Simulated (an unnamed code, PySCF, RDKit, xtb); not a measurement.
**C4H10Al+: a search for the lowest isomer**

Only the formula C4H10Al+ is given (charge +1). Aim: find the structure of lowest free energy at 298.15 K, then its properties.

Plan: many cheap relaxations first (GFN2-xTB), then density-functional screening, relaxation at B3LYP-D3(BJ)/def2-SVP, vibrations and a final energy. The numbers are computed, not measured.

7 further runs of the same task are left out: 7 set aside as unsound or not needed.

### Step 1. Drawing up candidates

All bonding patterns within simple valence rules are listed by program: one Lewis structure each, at most two rings and one unusual centre or charged pair. O–O, O–halogen and N–halogen bonds and N–N–N chains are not drawn. That gives 32 candidates.

c015 C[C+](C)[CH2][AlH2]; c053 C[CH+][CH2][AlH][CH3]; c099 [CH2+]C[CH2][AlH][CH3]; c128 CC(C)[CH+][AlH2]; c196 C[CH+][C@H](C)[AlH2]; c232 C[C](C)(C)[AlH+]; c294 C[CH+][AlH][CH2]C; c328 [CH2+]CC[CH2][AlH2]; c364 [CH2+][Al]([CH3])[CH2]C; c564 CC[C@H](C)[AlH+]; c566 C[CH+][Al]([CH3])[CH3]; c584 C[CH+]C[CH2][AlH2]; c586 CCC[CH2][AlH+]; c601 [CH2+][AlH][CH](C)C; c668 [CH2+][CH2][Al]([CH3])[CH3]; c716 [CH2+][AlH][CH2]CC; c717 [CH2+][C@H]([AlH2])CC; c726 CC[CH+][CH2][AlH2]; c738 [CH2+][C](C)(C)[AlH2]; c752 C[CH2][Al+][CH2]C; c802 [CH3][AlH][C+](C)C; c804 [CH2+][C@H](C)[CH2][AlH2]; c826 CC[CH+][AlH][CH3]; c829 [CH2+][CH2][AlH][CH2]C; c855 [CH2+]C[C@H](C)[AlH2]; c857 [CH2+][C@H](C)[AlH][CH3]; c898 [CH2+][Al-]([CH2+])([CH3])[CH3]; c924 [CH3][Al+][CH](C)C; c940 CCC[CH+][AlH2]; c953 CC[C+](C)[AlH2]; c960 CC(C)[CH2][AlH+]; c997 CC[CH2][Al+][CH3].

Candidates are built by distance geometry, with a force field where one applies, in up to four conformers (letters a to d).

### Step 2. Search with GFN2-xTB

All 76 starts are relaxed the same way. One of them, c128b (enumerated, embedded by distance geometry and UFF), in full:

Contents of start.xyz:

```xyz
15
c128b
C     -0.900594     1.015926     1.269914
C      0.075918     1.227169     0.127908
C     -0.631741     1.799040    -1.097537
C      0.827230     0.004135    -0.158614
Al    -0.048246    -1.681378    -0.785493
H     -1.718066     0.338523     1.004212
H     -0.375522     0.629176     2.157103
H     -1.373234     2.002105     1.573298
H      0.791929     1.994242     0.448703
H     -1.108321     2.732546    -0.932267
H     -1.442209     1.064383    -1.426197
H      0.145678     1.938160    -1.953051
H      1.934478     0.000764    -0.037738
H     -1.607524    -1.739926    -0.997874
H      0.885388    -2.950046    -1.108861
```

Command:

```sh
$ xtb start.xyz --gfn 2 --opt --chrg 1
```

Output (excerpt; [...] marks lines left out):

```text
* xtb version 6.7.1
[...]
          :  # basis functions                  36          :
[...]
          :  # electrons                        28          :
[...]
          :  Hamiltonian                  GFN2-xTB          :
[...]
          :  net charge                          1          :
          :  unpaired electrons                  0          :
[...]
   *** convergence criteria satisfied after 27 iterations ***
[...]
   *** GEOMETRY OPTIMIZATION CONVERGED AFTER 29 ITERATIONS ***
[...]
   *** convergence criteria satisfied after 3 iterations ***
[...]
         ::                     SUMMARY                     ::
         :::::::::::::::::::::::::::::::::::::::::::::::::::::
         :: total energy             -14.226258578439 Eh    ::
         :: gradient norm              0.000339850631 Eh/a0 ::
         :: HOMO-LUMO gap              3.521948112037 eV    ::
         ::.................................................::
         :: SCC energy               -14.432638790873 Eh    ::
         :: -> isotropic ES            0.116334945742 Eh    ::
         :: -> anisotropic ES         -0.010510731876 Eh    ::
         :: -> anisotropic XC          0.002415857433 Eh    ::
         :: -> dispersion             -0.007175354980 Eh    ::
         :: repulsion energy           0.206380212434 Eh    ::
         :: add. restraining           0.000000000000 Eh    ::
         :: total charge               1.000000000000 e     ::
         :::::::::::::::::::::::::::::::::::::::::::::::::::::
[...]
        14        2.0000           -0.5630724             -15.3220 (HOMO)
        15                         -0.4336432             -11.8000 (LUMO)
[...]
          | TOTAL ENERGY              -14.226258578439 Eh   |
          | GRADIENT NORM               0.000339850631 Eh/α |
          | HOMO-LUMO GAP               3.521948112037 eV   |
           -------------------------------------------------
[...]
```

### Step 3. What the search left

76 of the 76 relaxations converged; 33 ended on a minimum already found. 43 distinct structures remain, the lowest 22 here:

| label | start | SMILES after | spin | energy (kcal/mol) | note |
| --- | --- | --- | --- | --- | --- |
| c015c | drawn | C[C+](C)[CH2][AlH2] | singlet | 0.0 |  |
| c015b | drawn | C[C+](C)[CH2][AlH2] | singlet | 0.1 |  |
| c364a | drawn | CC[CH2][Al+][CH3] | singlet | 1.9 | bonds changed |
| c196a | drawn | [CH3][CH]1[AlH2][CH]1[CH3] ‡ | singlet | 3.5 | bonds changed |
| c960b | drawn | CC(C)[CH2][AlH+] | singlet | 3.6 |  |
| c997a | drawn | CC[CH2][Al+][CH3] | singlet | 4.2 |  |
| c855a | drawn | [CH3][CH]12[CH2][CH2]1[AlH2]2 ‡ | singlet | 5.7 | bonds changed |
| c196b | drawn | C[CH+][C@H](C)[AlH2] | singlet | 6.4 |  |
| c584a | drawn | [CH3][CH]1[CH2]2[AlH2][CH2]12 ‡ | singlet | 6.9 | bonds changed |
| c716c | drawn | CCC[CH2][AlH+] | singlet | 7.2 | bonds changed |
| c717c | drawn | CC[CH+][CH2][AlH2] | singlet | 7.8 | bonds changed |
| c960a | drawn | CC(C)[CH2][AlH+] | singlet | 7.9 |  |
| c924a | drawn | [CH3][Al+][CH](C)C | singlet | 8.5 |  |
| c586c | drawn | CCC[CH2][AlH+] | singlet | 9.1 |  |
| c826a | drawn | C[CH+][CH2][AlH][CH3] | singlet | 9.6 | bonds changed |
| c726a | drawn | CC[CH+][CH2][AlH2] | singlet | 9.6 |  |
| c726b | drawn | CC[CH+][CH2][AlH2] | singlet | 10.3 |  |
| c940b | drawn | CC[CH+][CH2][AlH2] | singlet | 10.3 | bonds changed |
| c099b | drawn | [CH3][AlH][CH2]1[CH2][CH2]1 ‡ | singlet | 11.1 | bonds changed |
| c099a | drawn | [CH3][AlH]1[CH2]2[CH2][CH2]21 ‡ | singlet | 11.4 | bonds changed |
| c857a | drawn | C[CH+][CH2][AlH][CH3] | singlet | 11.7 | bonds changed |
| c717a | drawn | CC[CH+][CH2][AlH2] | singlet | 11.8 | bonds changed |

‡ marks the bonded skeleton alone, with all bonds drawn single: no Lewis structure was assigned that passes a check against the bond lengths.

### Step 4. Screening with a density functional

A choice of the minima (the low ones first, few conformers of a pattern, up to a cap) and the lowest that fell apart get a single point at r2SCAN-D4/def2-SVP on the tight-binding geometry, and one at HF/STO-3G for comparison. The lowest singlets are also tried as triplets at the same geometry (label ending in t). Within 30 kcal/mol but not screened, among others: c726b, c940b, c099b, c099a, c857a, c717a, c804a, c752a, c294a, c564b and 9 more. The first, c015c:

Contents of input.yaml:

```yaml
crystal:
  periodic: [false, false, false]
  atoms:
    - {symbol: C, position_ang: [-1.444130, 1.149887, 0.798649]}
    - {symbol: C, position_ang: [-0.189797, 1.073348, 0.031921]}
    - {symbol: C, position_ang: [-0.004829, 2.006842, -1.091562]}
    - {symbol: C, position_ang: [0.746284, 0.093826, 0.331239]}
    - {symbol: Al, position_ang: [-0.154067, -1.649327, -0.502467]}
    - {symbol: H, position_ang: [-2.108172, 0.350947, 0.420384]}
    - {symbol: H, position_ang: [-1.299814, 0.954797, 1.860291]}
    - {symbol: H, position_ang: [-1.959689, 2.097322, 0.662796]}
    - {symbol: H, position_ang: [0.254830, 2.986735, -0.679125]}
    - {symbol: H, position_ang: [-0.929923, 2.150682, -1.649584]}
    - {symbol: H, position_ang: [0.795677, 1.705336, -1.763654]}
    - {symbol: H, position_ang: [1.740190, 0.173106, -0.120657]}
    - {symbol: H, position_ang: [0.765720, -0.277285, 1.364465]}
    - {symbol: H, position_ang: [-1.666576, -1.809917, -0.317815]}
    - {symbol: H, position_ang: [0.780498, -2.644016, -1.194771]}
basis:
  gaussian: {orbitals: def2-SVP}
hamiltonian: {xc: {name: r2SCAN}, dispersion: d4}
total_charge: 1
scf: {lower_state_search: off}
```

Command:

```sh
$ dft run input.yaml --threads 2 --pin off --max-ram 4350MiB --events-out events.jsonl --progress --plain --runs-dir runs
```

Output (excerpt; [...] marks lines left out):

```text
Warning: RAYON_NUM_THREADS=2 ignored (pool sized by the plan → 2); use --threads N
Functional definition: r2SCAN
  name "r2SCAN"
[...]
1405 factors; their error is unknown
[...]
mean field -10891.72956061 eV, -400.2636786731 hartree, gradient 7.1e-6 eV, S^2 0.000000; 0 other end points of the search recorded, 0 dependent functions left out
reference -10891.72957332 eV, -400.2636791399 hartree; 23, 23 occupied and 101, 101 virtual orbitals, 1405 factors
Total energy: -10891.79910873 eV, -400.2662345194 hartree
Checks for a lower state left out: stability, starts, cluster_reference, orbital_swaps, neighbouring_geometries, increment
```

It took 2.1 s on 2 threads of Arm Neoverse V2, shared host.

Relative energies in kcal/mol, each column from its lowest structure that stays in one piece:

| label | SMILES | spin | GFN2-xTB | HF/STO-3G | r2SCAN-D4/def2-SVP |
| --- | --- | --- | --- | --- | --- |
| c364a | CC[CH2][Al+][CH3] | singlet | 1.9 | 0.9 | 0.0 |
| c997a | CC[CH2][Al+][CH3] | singlet | 4.2 | 0.0 | 1.8 |
| c924a | [CH3][Al+][CH](C)C | singlet | 8.5 | 2.3 | 4.1 |
| c898a | [CH2][CH2].[CH3][Al][CH3] ‡ | singlet | 22.3 | 34.2 | 8.2 |
| c716c | CCC[CH2][AlH+] | singlet | 7.2 | 16.2 | 8.6 |
| c826a | C[CH+][CH2][AlH][CH3] | singlet | 9.6 | 36.7 | 9.1 |
| c960b | CC(C)[CH2][AlH+] | singlet | 3.6 | 21.9 | 13.8 |
| c586c | CCC[CH2][AlH+] | singlet | 9.1 | 19.7 | 14.7 |
| c015c | C[C+](C)[CH2][AlH2] | singlet | 0.0 | 43.9 | 15.0 |
| c015b | C[C+](C)[CH2][AlH2] | singlet | 0.1 | 43.7 | 15.2 |
| c960a | CC(C)[CH2][AlH+] | singlet | 7.9 | 19.3 | 15.3 |
| c196a | [CH3][CH]1[AlH2][CH]1[CH3] ‡ | singlet | 3.5 | 52.0 | 22.5 |
| c717c | CC[CH+][CH2][AlH2] | singlet | 7.8 | 58.7 | 25.5 |
| c196b | C[CH+][C@H](C)[AlH2] | singlet | 6.4 | 62.6 | 26.3 |
| c855a | [CH3][CH]12[CH2][CH2]1[AlH2]2 ‡ | singlet | 5.7 | 62.0 | 26.6 |
| c726a | CC[CH+][CH2][AlH2] | singlet | 9.6 | 61.8 | 29.3 |
| c584a | [CH3][CH]1[CH2]2[AlH2][CH2]12 ‡ | singlet | 6.9 | 64.6 | 32.2 |
| c924at | [CH3][Al+][CH](C)C | triplet | – | – | 97.3 |
| c364at | CC[CH2][Al+][CH3] | triplet | – | – | 106.2 |

‡ marks the bonded skeleton alone, with all bonds drawn single: no Lewis structure was assigned that passes a check against the bond lengths.

Measured from c364a, GFN2-xTB misplaces c584a by 27 kcal/mol against r2SCAN-D4/def2-SVP, so minima dropped on its energies alone could hide the lowest isomer.

(Part 1 of 4 ends here.)
